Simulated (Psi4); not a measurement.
# SnF4 (SMILES [F][Sn]([F])([F])[F]) at revPBE/def2-SVP (core potential)

What is the vertical singlet–triplet gap of SnF4 at revPBE/def2-SVP (core potential)? 

The results are computed with Psi4 1.11.

20 further runs of the same task are left out: 20 that didn't finish.

## (1) The molecule

The species is SnF4 (5 atoms), meant as a singlet with charge 0. As SMILES, `[F][Sn]([F])([F])[F]`. The shape is that of a PBE0-D4/def2-TZVP optimisation.

Bond lengths: F1–Sn2 1.876 Å, Sn2–F3 1.876 Å, Sn2–F4 1.876 Å, Sn2–F5 1.876 Å. Angles: F1–Sn2–F3 109.5°, F1–Sn2–F4 109.5°, F1–Sn2–F5 109.5°, F3–Sn2–F4 109.5°, F3–Sn2–F5 109.5°, F4–Sn2–F5 109.5°.

## (2) Energy and forces at revPBE/def2-SVP (core potential)

Contents of run.py:

```python
import numpy as np
from ase.calculators.psi4 import Psi4
from ase import Atoms

a = Atoms(['F', 'Sn', 'F', 'F', 'F'], positions=[
    [0.130300, -0.871400, 1.656700],
    [0.009900, -0.014700, -0.008300],
    [-1.285400, 1.340000, 0.078100],
    [-0.477600, -1.263800, -1.320800],
    [1.672500, 0.736200, -0.447200],
])
calc = Psi4(atoms=a, method='revpbe', basis='def2-SVP', memory='2200MB', num_threads=1, charge=0, multiplicity=1, label='f4sn', reference='rks')
calc.psi4.set_options({'puream': True, 'e_convergence': 1e-09, 'd_convergence': 1e-08, 'scf_type': 'pk', 'dft_radial_points': 99, 'dft_spherical_points': 590})
a.calc = calc

forces = a.get_forces()
print(f'energy: {a.get_potential_energy():.6f} eV')
print('forces / eV A^-1')
print(np.round(forces, 5))
```

Command:

```
$ python run.py
```

f4sn.dat:

```text
[...]
    !!!  WARNING: ECP capability is in beta. Please check occupations closely.  !!!
[...]
  Running in c1 symmetry.
[...]
  Nuclear repulsion =  307.301543135868371
[...]
  Multiplicity = 1
[...]
  Nalpha       = 29
  Nbeta        = 29
[...]
    Number of basis functions: 82
[...]
   @RKS iter   1:  -613.15872594149027   -1.51902e+00   9.15790e-03 ADIIS/DIIS
[...]
   @RKS iter  11:  -613.33835000606905    7.95808e-13   1.99985e-09 DIIS
[...]
    Orbital Energies [Eh]
    ---------------------
    Doubly Occupied:
       1A    -24.285484     2A    -24.285469     3A    -24.285467
       4A    -24.285466     5A     -4.992766     6A     -3.374941
       7A     -3.374940     8A     -3.374936     9A     -1.105465
      10A     -1.105456    11A     -1.105441    12A     -1.072419
      13A     -1.037910    14A     -1.037905    15A     -0.987270
      16A     -0.987248    17A     -0.987245    18A     -0.517168
      19A     -0.420763    20A     -0.420749    21A     -0.420744
      22A     -0.366861    23A     -0.366854    24A     -0.366250
      25A     -0.366246    26A     -0.366245    27A     -0.357108
      28A     -0.357102    29A     -0.357096
[...]
  @RKS Final Energy:  -613.33835000606905
   => Energetics <=
    Nuclear Repulsion Energy =            307.3015431358683713
    One-Electron Energy =               -1545.8006004658413985
    Two-Electron Energy =                 685.1291641405836117
    DFT Exchange-Correlation Energy =     -59.9684568166795486
    Empirical Dispersion Energy =           0.0000000000000000
    VV10 Nonlocal Energy =                  0.0000000000000000
    Total Energy =                       -613.3383500060690494
[...]
 Multipole Moments:
 ------------------------------------------------------------------------------------
     Multipole            Electronic (a.u.)      Nuclear  (a.u.)        Total (a.u.)
 ------------------------------------------------------------------------------------
 L = 1.  Multiply by 2.5417464519 to convert [e a0] to [Debye]
 Dipole X            :         -0.0014717            0.0012756           -0.0001962
 Dipole Y            :          0.0014533           -0.0012756            0.0001777
 Dipole Z            :         -0.0000025           -0.0000000           -0.0000025
 Magnitude           :                                                    0.0002647
[...]
  -Total Gradient:
     Atom            X                  Y                   Z
    ------   -----------------  -----------------  -----------------
       1       -0.002270977693     0.015670617215    -0.030258298873
       2       -0.000035230474     0.000008485545    -0.000006196845
       3        0.023568276441    -0.024720125248    -0.001630361421
       4        0.008936033764     0.022545079374     0.023912858676
       5       -0.030196124996    -0.013737505916     0.008094583709
[...]
```

Standard output:

```text
energy: -16689.786606 eV
forces / eV A^-1
[[ 1.16780e-01 -8.05820e-01  1.55594e+00]
 [ 1.81000e-03 -4.40000e-04  3.20000e-04]
 [-1.21193e+00  1.27116e+00  8.38400e-02]
 [-4.59510e-01 -1.15931e+00 -1.22965e+00]
 [ 1.55275e+00  7.06410e-01 -4.16240e-01]]
```

Wall time 18 s (1 thread of Intel Xeon Platinum 8259CL at 2.50GHz (Skylake/Cascade Lake), shared host); peak memory 0.77 GiB.

## (3) The triplet, same level

Contents of f4sn.xyz:

```xyz
5
F4Sn
F      0.130300    -0.871400     1.656700
Sn     0.009900    -0.014700    -0.008300
F     -1.285400     1.340000     0.078100
F     -0.477600    -1.263800    -1.320800
F      1.672500     0.736200    -0.447200
```

Contents of f4sn.py:

```python
import psi4

psi4.set_memory('2200 MB')
psi4.set_num_threads(1)
psi4.set_output_file('run.log', False)

with open('f4sn.xyz') as f:
    atoms = ''.join(f.readlines()[2:])
m = psi4.geometry('0 3\n' + atoms + 'symmetry c1\nno_reorient\nno_com')

psi4.set_options({
    'basis': 'def2-SVP',
    'reference': 'uks',
    'puream': True,
    'e_convergence': 1e-09,
    'd_convergence': 1e-08,
    'scf_type': 'pk',
    'dft_radial_points': 99,
    'dft_spherical_points': 590,
    'maxiter': 100,
})

e = psi4.gradient('revpbe')
print('gradient / Eh bohr^-1')
print(e.np.round(6))
```

Command:

```
$ python f4sn.py
```

run.log:

```text
[...]
    !!!  WARNING: ECP capability is in beta. Please check occupations closely.  !!!
[...]
  Running in c1 symmetry.
[...]
  Nuclear repulsion =  307.301543135868371
[...]
  Multiplicity = 3
[...]
  Nalpha       = 30
  Nbeta        = 28
[...]
    Number of basis functions: 82
[...]
   @UKS iter   1:  -612.86217759809062   -1.22432e+00   9.86035e-03 DIIS/ADIIS
[...]
   @UKS iter  70:  -613.13647803196443   -3.41061e-13   6.30842e-09 DIIS
[...]
   @S^2 Observed:                2.001636742E+00
[...]
    Orbital Energies [Eh]
    ---------------------
    Alpha Occupied:
       1A    -24.302143     2A    -24.302140     3A    -24.302129
       4A    -24.302126     5A     -4.944001     6A     -3.326738
       7A     -3.326737     8A     -3.326522     9A     -1.104151
      10A     -1.104150    11A     -1.104051    12A     -1.090999
      13A     -0.994059    14A     -0.993439    15A     -0.965554
      16A     -0.965502    17A     -0.965501    18A     -0.521392
      19A     -0.436564    20A     -0.436562    21A     -0.431889
      22A     -0.402072    23A     -0.394800    24A     -0.394797
      25A     -0.394784    26A     -0.380330    27A     -0.379919
      28A     -0.373989    29A     -0.373988    30A     -0.157682
    Alpha Virtual:
[...]
  @UKS Final Energy:  -613.13647803196443
   => Energetics <=
    Nuclear Repulsion Energy =            307.3015431358683713
    One-Electron Energy =               -1546.1008813839698632
    Two-Electron Energy =                 685.5919020179526342
    DFT Exchange-Correlation Energy =     -59.9290418018154938
    Empirical Dispersion Energy =           0.0000000000000000
    VV10 Nonlocal Energy =                  0.0000000000000000
    Total Energy =                       -613.1364780319644296
[...]
 Multipole Moments:
 ------------------------------------------------------------------------------------
     Multipole            Electronic (a.u.)      Nuclear  (a.u.)        Total (a.u.)
 ------------------------------------------------------------------------------------
 L = 1.  Multiply by 2.5417464519 to convert [e a0] to [Debye]
 Dipole X            :         -1.0884480            1.0884822            0.0000342
 Dipole Y            :          1.6145962           -1.6145820            0.0000142
 Dipole Z            :          0.9097495           -0.9097142            0.0000354
 Magnitude           :                                                    0.0000512
[...]
  -Total Gradient:
     Atom            X                  Y                   Z
    ------   -----------------  -----------------  -----------------
       1       -0.007388163631     0.046049858470    -0.087200655610
       2       -0.000017154786    -0.000003948438    -0.000003127727
       3        0.068014955190    -0.071761578792    -0.003298568187
       4        0.026900999571     0.065896439059     0.068506198233
       5       -0.087504861194    -0.040408014035     0.022106729871
[...]
```

On the terminal:

```text
gradient / Eh bohr^-1
[[-7.3880e-03  4.6050e-02 -8.7201e-02]
 [-1.7000e-05 -4.0000e-06 -3.0000e-06]
 [ 6.8015e-02 -7.1762e-02 -3.2990e-03]
 [ 2.6901e-02  6.5896e-02  6.8506e-02]
 [-8.7505e-02 -4.0408e-02  2.2107e-02]]
```

It took 86 s on 1 thread of Intel Xeon Platinum 8259CL at 2.50GHz (Skylake/Cascade Lake), shared host; peak memory 0.76 GiB.

## (4) Outcome

Level: revPBE/def2-SVP (core potential).

| quantity | value |
| --- | --- |
| singlet: total energy | -613.33835 Eh |
| singlet: dipole moment | 0.00 D |
| singlet: HOMO energy | -9.72 eV |
| singlet: LUMO energy | -4.20 eV |
| singlet: HOMO–LUMO gap | 5.52 eV |
| singlet: largest force on an atom | 1.758 eV/Å |
| triplet: total energy | -613.13648 Eh |
| triplet: dipole moment | 0.00 D |
| triplet: HOMO energy (highest over α and β) | -4.29 eV |
| triplet: ⟨S²⟩ | 2.002 |
| triplet: largest force on an atom | 5.087 eV/Å |
| vertical energy of the triplet above the singlet | 5.493 eV |

What this shows: At this shape the triplet lies 5.49 eV (530 kJ/mol) above the singlet. The largest force (singlet) is 1.76 eV/Å: the shape isn't a stationary point for this species at this level.
